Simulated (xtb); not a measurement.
# GFN1-xTB run of C3H5SSi− (SMILES [C-]#CCS[SiH3])

We compute an optimisation with harmonic vibrations of C3H5SSi−. 

Program for the calculation: xtb 6.7.1.

2 further runs of the same task are left out: 2 set aside as unsound or not needed.

## 1. The system as given

The species is C3H5SSi− (10 atoms), meant as a singlet with charge -1. As SMILES, `[C-]#CCS[SiH3]`. All atoms were displaced at random from a relaxed shape. The run starts from this shape.

Bond lengths: C1–C2 1.221 Å, C2–C3 1.357 Å, S4–Si5 2.082 Å, C3–H6 1.130 Å, C3–H7 0.995 Å, Si5–H8 1.453 Å, Si5–H9 1.404 Å, Si5–H10 1.447 Å. Angles: C1–C2–C3 166.1°, C2–C3–H6 115.6°, C2–C3–H7 118.5°, S4–Si5–H8 103.6°, S4–Si5–H9 115.1°, S4–Si5–H10 113.4°, H6–C3–H7 113.9°, H8–Si5–H9 105.1°, H8–Si5–H10 104.4°, H9–Si5–H10 113.7°. A long bond or contact: C3–S4 2.219 Å.

## 2. An optimisation with harmonic vibrations at GFN1-xTB

The input, detailed.inp:

```
$chrg -1
$spin 0
$end
```

The input, mol.xyz:

```xyz
10

C     -3.32894     0.37798     1.75400
C     -2.24176     0.27020     1.20836
C     -0.94419     0.37532     0.82477
S     -0.49130    -0.54792    -1.14108
Si     1.57762    -0.33169    -1.05730
H     -0.22564    -0.32957     1.33753
H     -0.56948     1.28242     0.65905
H      2.03377    -0.93424    -2.29861
H      2.21253    -1.06272    -0.04055
H      2.01442     1.04490    -1.14301
```

On the command line:

```bash
xtb --gfn 1 --ohess normal -I detailed.inp -P 1 -- mol.xyz > mol.out
```

What it wrote:

```text
* xtb version 6.7.1
[...]
          :  # basis functions                  42          :
[...]
          :  # electrons                        28          :
[...]
          :  Hamiltonian                  GFN1-xTB          :
[...]
          :  net charge                         -1          :
          :  unpaired electrons                  0          :
[...]
   *** convergence criteria satisfied after 11 iterations ***
[...]
   *** GEOMETRY OPTIMIZATION CONVERGED AFTER 15 ITERATIONS ***
[...]
   *** convergence criteria satisfied after 3 iterations ***
[...]
         ::                     SUMMARY                     ::
         :::::::::::::::::::::::::::::::::::::::::::::::::::::
         :: total energy             -14.723995086316 Eh    ::
         :: gradient norm              0.000240162536 Eh/a0 ::
         :: HOMO-LUMO gap              1.680526522380 eV    ::
         ::.................................................::
         :: SCC energy               -14.922431457188 Eh    ::
         :: -> electrostatic           0.118531330975 Eh    ::
         :: repulsion energy           0.202392024340 Eh    ::
         :: dispersion energy         -0.003955653468 Eh    ::
         :: halogen bond corr.         0.000000000000 Eh    ::
         :: add. restraining           0.000000000000 Eh    ::
         :: total charge              -1.000000000000 e     ::
         :::::::::::::::::::::::::::::::::::::::::::::::::::::
[...]
        14        2.0000           -0.1538252              -4.1858 (HOMO)
        15                         -0.0920670              -2.5053 (LUMO)
[...]
     #   Z sym  total        # sym  WBO       # sym  WBO       # sym  WBO
 ---------------------------------------------------------------------------
     1   6 C    2.967 --     2 C    2.776
     2   6 C    3.942 --     1 C    2.776     3 C    1.105
     3   6 C    3.919 --     2 C    1.105     7 H    0.978     6 H    0.978
                             4 S    0.713
     4  16 S    2.513 --     5 Si   1.658     3 C    0.713
     5  14 Si   4.590 --     4 S    1.658     9 H    0.946    10 H    0.945
                             8 H    0.944
     6   1 H    1.024 --     3 C    0.978
     7   1 H    1.025 --     3 C    0.978
     8   1 H    0.983 --     5 Si   0.944
     9   1 H    0.987 --     5 Si   0.946
    10   1 H    0.987 --     5 Si   0.945
 ---------------------------------------------------------------------------
[...]
 projected vibrational frequencies (cm⁻¹)
eigval :       -0.00    -0.00    -0.00     0.00     0.00     0.00
eigval :       22.74    80.75    85.27   155.38   332.97   353.18
eigval :      517.54   584.29   606.76   685.36   849.16   885.08
eigval :      897.10   940.65   966.94  1090.98  1167.72  1435.01
eigval :     2148.08  2152.59  2170.46  2187.24  2987.45  2996.42
 reduced masses (amu)
   1: 16.05   2: 17.38   3: 21.84   4: 20.22   5: 14.77   6: 25.64   7: 18.63   8: 21.20
   9:  3.80  10: 15.89  11:  9.91  12: 16.20  13:  8.39  14:  4.54  15: 10.82  16: 27.50
[...]
         ::                  THERMODYNAMIC                  ::
         :::::::::::::::::::::::::::::::::::::::::::::::::::::
         :: total free energy         -14.696505581234 Eh   ::
         ::.................................................::
         :: total energy              -14.723995086316 Eh   ::
         :: zero point energy           0.059913782478 Eh   ::
         :: G(RRHO) w/o ZPVE           -0.032424277395 Eh   ::
         :: G(RRHO) contrib.            0.027489505082 Eh   ::
         :::::::::::::::::::::::::::::::::::::::::::::::::::::
[...]
          | TOTAL ENERGY              -14.723995086316 Eh   |
          | TOTAL ENTHALPY            -14.655530404132 Eh   |
          | TOTAL FREE ENERGY         -14.696505581234 Eh   |
          | GRADIENT NORM               0.000240161989 Eh/α |
[...]
```

Standard error:

```text
normal termination of xtb
```

It also wrote xtbopt.xyz:

```text
10
 energy: -14.723995086316 gnorm: 0.000240162536 xtb: 6.7.1
C           -3.55578076995959        0.11971786159218        1.27985970178967
C           -2.35534037122001        0.22000866029309        1.08155564060755
C           -0.93332172984620        0.37763924133455        0.92312050199611
S           -0.37660687989664       -0.41071580378122       -0.77108163659302
Si           1.62503073044743       -0.35451997874675       -1.12914382315015
H           -0.34355822022467       -0.14302375922117        1.68151858331157
H           -0.60876157059851        1.41932284306350        0.86236339550385
H            1.86470166252984       -0.98123990281374       -2.41883525436859
H            2.48018197581776       -1.06666103599641       -0.18701245721833
H            2.24048629058849        0.96415186043148       -1.21918503365256
```

It took 0.62 s on 1 thread of Intel Xeon Platinum 8488C (Sapphire Rapids), shared host.

## 3. Results

Level: GFN1-xTB.

| quantity | value |
| --- | --- |
| total energy at the end | -14.72400 Eh |
| HOMO energy | -4.19 eV |
| LUMO energy | -2.51 eV |
| HOMO–LUMO gap | 1.68 eV |
| dispersion energy | -10.39 kJ/mol |
| lowest harmonic wavenumber | 23 cm⁻¹ |
| highest harmonic wavenumber | 2996 cm⁻¹ |
| zero-point energy | 157.3 kJ/mol |

**Reading.** At the final geometry: Bond lengths: C1–C2 1.221 Å, C2–C3 1.439 Å, C3–S4 1.950 Å, S4–Si5 2.034 Å, C3–H6 1.093 Å, C3–H7 1.093 Å, Si5–H8 1.454 Å, Si5–H9 1.458 Å, Si5–H10 1.458 Å. Some angles: C1–C2–C3 176.6°, C2–C3–S4 109.5°, C3–S4–Si5 115.0°, C2–C3–H6 113.9°, C2–C3–H7 113.8°, S4–C3–H6 104.9°, S4–C3–H7 104.6°, S4–Si5–H8 107.8°, S4–Si5–H9 116.7°, S4–Si5–H10 116.8°. All 24 modes are real, though the softest (23 cm⁻¹) is within numerical noise. Mulliken charges run from -0.56 on C1 to +0.08 on Si5.
